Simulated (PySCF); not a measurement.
# Changing the system itself: SbS⁻ (triplet), part 2 of 3

PySCF 2.14.0; each run moves one setting of the base script, with the edits that it forces. Earlier steps stand in the parts before.

## (5) Bond 0.3 Å

Edit 3 changes bond length: 2.573 Å → 0.3 Å.

input.py

```python
from pyscf import gto, dft
from pyscf.geomopt.geometric_solver import optimize

mol = gto.M(
    atom='Sb 0 0 0; S 0 0 0.3',
    basis='lanl2dz',
    ecp={'Sb': 'lanl2dz', 'S': 'lanl2dz'},
    charge=-1,
    spin=2,
    verbose=3,
)
mf = dft.ROKS(mol, xc='wb97x')
mf.kernel()
g = mf.nuc_grad_method()
g.grid_response = True
mol_eq = optimize(g.as_scanner(), maxsteps=30)
print('optimised geometry (angstrom)')
print(mol_eq.tostring('raw'))
print('orbital energies (hartree):', mf.mo_energy[..., max(0, mol.nelec[1]-3):mol.nelec[0]+3].round(4))
```

The run is started by

```bash
$ python input.py
```

What it wrote:

```text
converged SCF energy = 24.8988956844186
input.py

Current date and time:

#|     Arguments passed to driver run_optimizer():      |#
logIni                    <dir>
maxiter                   30
----------------------------------------------------------
Custom engine selected.
Bonds will be generated from interatomic distances less than 1.20 times sum of covalent radii
6 internal coordinates being used (instead of 6 Cartesians)
Internal coordinate system (atoms numbered from 1):
Distance 1-2
Translation-X 1-2
Translation-Y 1-2
Translation-Z 1-2
Rotation-A 1-2
Rotation-B 1-2
Rotation-C 1-2
> ===== Optimization Info: ====
> Job type: Energy minimization
> Maximum number of optimization cycles: 30
> Initial / maximum trust radius (Angstrom): 0.100 / 0.300
> Convergence Criteria:
> Will converge when all 5 criteria are reached:
>  |Delta-E| < 1.00e-06
>  RMS-Grad  < 3.00e-04
>  Max-Grad  < 4.50e-04
>  RMS-Disp  < 1.20e-03
>  Max-Disp  < 1.80e-03
> === End Optimization Info ===

Geometry optimization cycle 1
Cartesian coordinates (Angstrom)
 Atom        New coordinates             dX        dY        dZ
  Sb   0.000000   0.000000   0.000000    0.000000  0.000000  0.000000
   S   0.000000   0.000000   0.300000    0.000000  0.000000  0.000000

WARN: Mole.unit (angstrom) is changed to Bohr

converged SCF energy = 24.8988956844173
--------------- ROKS_Scanner gradients ---------------
         x                y                z
0 Sb     0.0000000000    -0.0000000000    92.4516685478
1 S    -0.0000000000     0.0000000000   -92.4516685478
----------------------------------------------
cycle 1: E = 24.8988956844  dE = 24.8989  norm(grad) = 130.746
Step    0 : Gradient = 9.245e+01/9.245e+01 (rms/max) Energy =  24.8988956844
Hessian Eigenvalues: -5.12667e-01 5.00000e-02 5.00000e-02 ... 5.00000e-02 5.00000e-02 5.00000e-02

Geometry optimization cycle 2
Cartesian coordinates (Angstrom)
 Atom        New coordinates             dX        dY        dZ
  Sb  -0.000000   0.000000  -0.100000   -0.000000  0.000000 -0.100000
   S   0.000000  -0.000000   0.400000    0.000000 -0.000000  0.100000
converged SCF energy = 4.04915569147033
--------------- ROKS_Scanner gradients ---------------
         x                y                z
0 Sb     0.0000000000    -0.0000000000    33.0617972714
1 S    -0.0000000000     0.0000000000   -33.0617972714
----------------------------------------------
cycle 2: E = 4.04915569147  dE = -20.8497  norm(grad) = 46.7564
Step    1 : Displace = 1.000e-01/1.000e-01 (rms/max) Trust = 1.000e-01 (=) Grad = 3.306e+01/3.306e+01 (rms/max) E (change) =  4.0491556915 (-2.085e+01) Quality = 0.596
Hessian Eigenvalues: 5.00000e-02 5.00000e-02 5.00000e-02 ... 5.00000e-02 5.00000e-02 1.57139e+02

Geometry optimization cycle 3
Cartesian coordinates (Angstrom)
 Atom        New coordinates             dX        dY        dZ
  Sb  -0.000000   0.000000  -0.155669   -0.000000  0.000000 -0.055669
   S   0.000000  -0.000000   0.455669    0.000000 -0.000000  0.055669
converged SCF energy = -1.65814467747271
--------------- ROKS_Scanner gradients ---------------
         x                y                z
0 Sb     0.0000000001    -0.0000000004    22.1406023837
1 S    -0.0000000001     0.0000000004   -22.1406023837
----------------------------------------------
cycle 3: E = -1.65814467747  dE = -5.7073  norm(grad) = 31.3115
Step    2 : Displace = 5.567e-02/5.567e-02 (rms/max) Trust = 1.000e-01 (=) Grad = 2.214e+01/2.214e+01 (rms/max) E (change) = -1.6581446775 (-5.707e+00) Quality = 1.641
Hessian Eigenvalues: 5.00000e-02 5.00000e-02 5.00000e-02 ... 5.00000e-02 5.00000e-02 5.19072e+01

Geometry optimization cycle 4
Cartesian coordinates (Angstrom)
 Atom        New coordinates             dX        dY        dZ
  Sb   0.000000  -0.000000  -0.268527    0.000000 -0.000000 -0.112858
   S  -0.000000   0.000000   0.568527   -0.000000  0.000000  0.112858
converged SCF energy = -8.29067400612683
--------------- ROKS_Scanner gradients ---------------
         x                y                z
0 Sb    -0.0000000000     0.0000000002    10.7878246151
1 S     0.0000000000    -0.0000000002   -10.7878246151
----------------------------------------------
cycle 4: E = -8.29067400613  dE = -6.63253  norm(grad) = 15.2563
Step    3 : Displace = 1.129e-01/1.129e-01 (rms/max) Trust = 1.414e-01 (+) Grad = 1.079e+01/1.079e+01 (rms/max) E (change) = -8.2906740061 (-6.633e+00) Quality = 1.405
Hessian Eigenvalues: 5.00000e-02 5.00000e-02 5.00000e-02 ... 5.00000e-02 5.00000e-02 2.66158e+01

Geometry optimization cycle 5
Cartesian coordinates (Angstrom)
 Atom        New coordinates             dX        dY        dZ
  Sb   0.000000  -0.000000  -0.375769   -0.000000 -0.000000 -0.107242
   S  -0.000000   0.000000   0.675769    0.000000  0.000000  0.107242
converged SCF energy = -11.6583474324599
--------------- ROKS_Scanner gradients ---------------
         x                y                z
0 Sb    -0.0000000000     0.0000000007     6.2976408358
1 S     0.0000000000    -0.0000000007    -6.2976408358
----------------------------------------------
cycle 5: E = -11.6583474325  dE = -3.36767  norm(grad) = 8.90621
Step    4 : Displace = 1.072e-01/1.072e-01 (rms/max) Trust = 2.000e-01 (+) Grad = 6.298e+00/6.298e+00 (rms/max) E (change) = -11.6583474325 (-3.368e+00) Quality = 1.540
Hessian Eigenvalues: 5.00000e-02 5.00000e-02 5.00000e-02 ... 5.00000e-02 5.00000e-02 1.10782e+01

Geometry optimization cycle 6
Cartesian coordinates (Angstrom)
 Atom        New coordinates             dX        dY        dZ
  Sb   0.000000   0.000000  -0.526180   -0.000000  0.000000 -0.150411
   S  -0.000000  -0.000000   0.826180    0.000000 -0.000000  0.150411
converged SCF energy = -14.1253307621594
--------------- ROKS_Scanner gradients ---------------
         x                y                z
0 Sb    -0.0000000000    -0.0000000002     2.7350199665
1 S     0.0000000000     0.0000000002    -2.7350199665
----------------------------------------------
cycle 6: E = -14.1253307622  dE = -2.46698  norm(grad) = 3.8679
Step    5 : Displace = 1.504e-01/1.504e-01 (rms/max) Trust = 2.828e-01 (+) Grad = 2.735e+00/2.735e+00 (rms/max) E (change) = -14.1253307622 (-2.467e+00) Quality = 1.378
Hessian Eigenvalues: 5.00000e-02 5.00000e-02 5.00000e-02 ... 5.00000e-02 5.00000e-02 6.26703e+00

Geometry optimization cycle 7
Cartesian coordinates (Angstrom)
 Atom        New coordinates             dX        dY        dZ
  Sb  -0.000000  -0.000000  -0.641650   -0.000000 -0.000000 -0.115470
   S   0.000000   0.000000   0.941650    0.000000  0.000000  0.115470
converged SCF energy = -14.9648512924189
--------------- ROKS_Scanner gradients ---------------
         x                y                z
0 Sb     0.0000000000     0.0000000003     1.2676099103
1 S    -0.0000000000    -0.0000000003    -1.2676099103
----------------------------------------------
cycle 7: E = -14.9648512924  dE = -0.839521  norm(grad) = 1.79267
Step    6 : Displace = 1.155e-01/1.155e-01 (rms/max) Trust = 3.000e-01 (+) Grad = 1.268e+00/1.268e+00 (rms/max) E (change) = -14.9648512924 (-8.395e-01) Quality = 1.407
Hessian Eigenvalues: 5.00000e-02 5.00000e-02 5.00000e-02 ... 5.00000e-02 5.00000e-02 3.36243e+00

Geometry optimization cycle 8
Cartesian coordinates (Angstrom)
 Atom        New coordinates             dX        dY        dZ
  Sb   0.000000   0.000000  -0.741398    0.000000  0.000000 -0.099748
   S  -0.000000  -0.000000   1.041398   -0.000000 -0.000000  0.099748
converged SCF energy = -15.3054671458438
--------------- ROKS_Scanner gradients ---------------
         x                y                z
0 Sb    -0.0000000000    -0.0000000005     0.6098670331
1 S     0.0000000000     0.0000000005    -0.6098670331
----------------------------------------------
cycle 8: E = -15.3054671458  dE = -0.340616  norm(grad) = 0.862482
Step    7 : Displace = 9.975e-02/9.975e-02 (rms/max) Trust = 3.000e-01 (=) Grad = 6.099e-01/6.099e-01 (rms/max) E (change) = -15.3054671458 (-3.406e-01) Quality = 1.426
Hessian Eigenvalues: 5.00000e-02 5.00000e-02 5.00000e-02 ... 5.00000e-02 5.00000e-02 1.74471e+00

Geometry optimization cycle 9
Cartesian coordinates (Angstrom)
 Atom        New coordinates             dX        dY        dZ
  Sb   0.000000   0.000000  -0.833886    0.000000  0.000000 -0.092487
   S  -0.000000  -0.000000   1.133886   -0.000000 -0.000000  0.092487
converged SCF energy = -15.4563956734272
--------------- ROKS_Scanner gradients ---------------
         x                y                z
0 Sb    -0.0000000000    -0.0000000012     0.2866073540
1 S     0.0000000000     0.0000000012    -0.2866073540
----------------------------------------------
cycle 9: E = -15.4563956734  dE = -0.150929  norm(grad) = 0.405324
Step    8 : Displace = 9.249e-02/9.249e-02 (rms/max) Trust = 3.000e-01 (=) Grad = 2.866e-01/2.866e-01 (rms/max) E (change) = -15.4563956734 (-1.509e-01) Quality = 1.416
Hessian Eigenvalues: 5.00000e-02 5.00000e-02 5.00000e-02 ... 5.00000e-02 5.00000e-02 9.24783e-01

Geometry optimization cycle 10
Cartesian coordinates (Angstrom)
 Atom        New coordinates             dX        dY        dZ
  Sb   0.000000   0.000000  -0.915887    0.000000  0.000000 -0.082001
   S  -0.000000  -0.000000   1.215887   -0.000000 -0.000000  0.082001
converged SCF energy = -15.518189557354
--------------- ROKS_Scanner gradients ---------------
         x                y                z
0 Sb    -0.0000000000    -0.0000000016     0.1266789242
1 S     0.0000000000     0.0000000016    -0.1266789242
----------------------------------------------
cycle 10: E = -15.5181895574  dE = -0.0617939  norm(grad) = 0.179151
Step    9 : Displace = 8.200e-02/8.200e-02 (rms/max) Trust = 3.000e-01 (=) Grad = 1.267e-01/1.267e-01 (rms/max) E (change) = -15.5181895574 (-6.179e-02) Quality = 1.391
Hessian Eigenvalues: 5.00000e-02 5.00000e-02 5.00000e-02 ... 5.00000e-02 5.00000e-02 5.16034e-01

Geometry optimization cycle 11
Cartesian coordinates (Angstrom)
 Atom        New coordinates             dX        dY        dZ
  Sb  -0.000000  -0.000000  -0.980839   -0.000000 -0.000000 -0.064953
   S   0.000000   0.000000   1.280839    0.000000  0.000000  0.064953
converged SCF energy = -15.5391461056421
--------------- ROKS_Scanner gradients ---------------
         x                y                z
0 Sb     0.0000000000     0.0000000012     0.0496742060
1 S    -0.0000000000    -0.0000000012    -0.0496742060
----------------------------------------------
cycle 11: E = -15.5391461056  dE = -0.0209565  norm(grad) = 0.0702499
Step   10 : Displace = 6.495e-02/6.495e-02 (rms/max) Trust = 3.000e-01 (=) Grad = 4.967e-02/4.967e-02 (rms/max) E (change) = -15.5391461056 (-2.096e-02) Quality = 1.348
Hessian Eigenvalues: 5.00000e-02 5.00000e-02 5.00000e-02 ... 5.00000e-02 5.00000e-02 3.13683e-01

Geometry optimization cycle 12
Cartesian coordinates (Angstrom)
 Atom        New coordinates             dX        dY        dZ
  Sb   0.000000   0.000000  -1.022739    0.000000  0.000000 -0.041900
   S  -0.000000  -0.000000   1.322739   -0.000000 -0.000000  0.041900
converged SCF energy = -15.5441802879075
--------------- ROKS_Scanner gradients ---------------
         x                y                z
0 Sb    -0.0000000000    -0.0000000003     0.0156862412
1 S     0.0000000000     0.0000000003    -0.0156862412
----------------------------------------------
cycle 12: E = -15.5441802879  dE = -0.00503418  norm(grad) = 0.0221837
Step   11 : Displace = 4.190e-02/4.190e-02 (rms/max) Trust = 3.000e-01 (=) Grad = 1.569e-02/1.569e-02 (rms/max) E (change) = -15.5441802879 (-5.034e-03) Quality = 1.280
Hessian Eigenvalues: 5.00000e-02 5.00000e-02 5.00000e-02 ... 5.00000e-02 5.00000e-02 2.14627e-01

Geometry optimization cycle 13
Cartesian coordinates (Angstrom)
 Atom        New coordinates             dX        dY        dZ
  Sb   0.000000   0.000000  -1.042077    0.000000  0.000000 -0.019338
   S  -0.000000  -0.000000   1.342077   -0.000000 -0.000000  0.019338
converged SCF energy = -15.5448611786236
--------------- ROKS_Scanner gradients ---------------
         x                y                z
0 Sb    -0.0000000000    -0.0000000003     0.0032637935
1 S     0.0000000000     0.0000000003    -0.0032637935
----------------------------------------------
cycle 13: E = -15.5448611786  dE = -0.000680891  norm(grad) = 0.0046157
Step   12 : Displace = 1.934e-02/1.934e-02 (rms/max) Trust = 3.000e-01 (=) Grad = 3.264e-03/3.264e-03 (rms/max) E (change) = -15.5448611786 (-6.809e-04) Quality = 1.188
Hessian Eigenvalues: 5.00000e-02 5.00000e-02 5.00000e-02 ... 5.00000e-02 5.00000e-02 1.69971e-01

Geometry optimization cycle 14
Cartesian coordinates (Angstrom)
 Atom        New coordinates             dX        dY        dZ
  Sb   0.000000   0.000000  -1.047157    0.000000  0.000000 -0.005081
   S  -0.000000  -0.000000   1.347157   -0.000000 -0.000000  0.005081
converged SCF energy = -15.544895103114
--------------- ROKS_Scanner gradients ---------------
         x                y                z
0 Sb    -0.0000000000    -0.0000000005     0.0003171336
1 S     0.0000000000     0.0000000005    -0.0003171336
----------------------------------------------
cycle 14: E = -15.5448951031  dE = -3.39245e-05  norm(grad) = 0.000448495
Step   13 : Displace = 5.081e-03/5.081e-03 (rms/max) Trust = 3.000e-01 (=) Grad = 3.171e-04/3.171e-04 (rms/max) E (change) = -15.5448951031 (-3.392e-05) Quality = 1.083
Hessian Eigenvalues: 5.00000e-02 5.00000e-02 5.00000e-02 ... 5.00000e-02 5.00000e-02 1.53455e-01

Geometry optimization cycle 15
Cartesian coordinates (Angstrom)
 Atom        New coordinates             dX        dY        dZ
  Sb   0.000000   0.000001  -1.047704    0.000000  0.000001 -0.000547
   S  -0.000000  -0.000001   1.347704   -0.000000 -0.000001  0.000547
converged SCF energy = -15.5448954144375
--------------- ROKS_Scanner gradients ---------------
         x                y                z
0 Sb    -0.0000000000    -0.0000000002     0.0000065442
1 S     0.0000000000     0.0000000002    -0.0000065442
----------------------------------------------
cycle 15: E = -15.5448954144  dE = -3.11323e-07  norm(grad) = 9.25489e-06
Step   14 : Displace = 5.468e-04/5.468e-04 (rms/max) Trust = 3.000e-01 (=) Grad = 6.544e-06/6.544e-06 (rms/max) E (change) = -15.5448954144 (-3.113e-07) Quality = 0.950
Hessian Eigenvalues: 5.00000e-02 5.00000e-02 5.00000e-02 ... 5.00000e-02 5.00000e-02 1.53455e-01
Converged! =D

    #| If this code has benefited your research, please support us by citing: |#
    #| Wang, L.-P.; Song, C.C. (2016) "Geometry optimization made simple with |#
    #| translation and rotation coordinates", J. Chem, Phys. 144, 214108.     |#
    #|                                     |#
optimised geometry (angstrom)
Sb          0.00000000        0.00000092       -1.04770420
S          -0.00000000       -0.00000092        1.34770420
orbital energies (hartree): [-0.6953 -0.6249  0.0164  0.1646  0.1646  0.2592  0.4757  0.5875]
```

It took 14 s on 1 thread, shared host.

The geometry (0.3 Å) was meant as a poor choice, so the numbers below may not describe SbS⁻ (triplet) as the base run means it. Result: at the starting geometry E(SCF) = 24.898896 Eh, optimised bond 2.395 Å in 15 steps; the optimisation lowers the energy by 1100.532 eV.

The steps of the relaxation:

```csv
step,energy from step 1 (hartree)
1,0.000000
2,-20.849740
3,-26.557040
4,-33.189570
5,-36.557243
6,-39.024226
7,-39.863747
8,-40.204363
9,-40.355291
10,-40.417085
11,-40.438042
12,-40.443076
13,-40.443757
14,-40.443791
15,-40.443791
```

The bond:

```csv
bond,before (Å),after (Å),change (Å)
Sb1–S2,0.300,2.395,+2.095
```

[end of part 2 of 3]
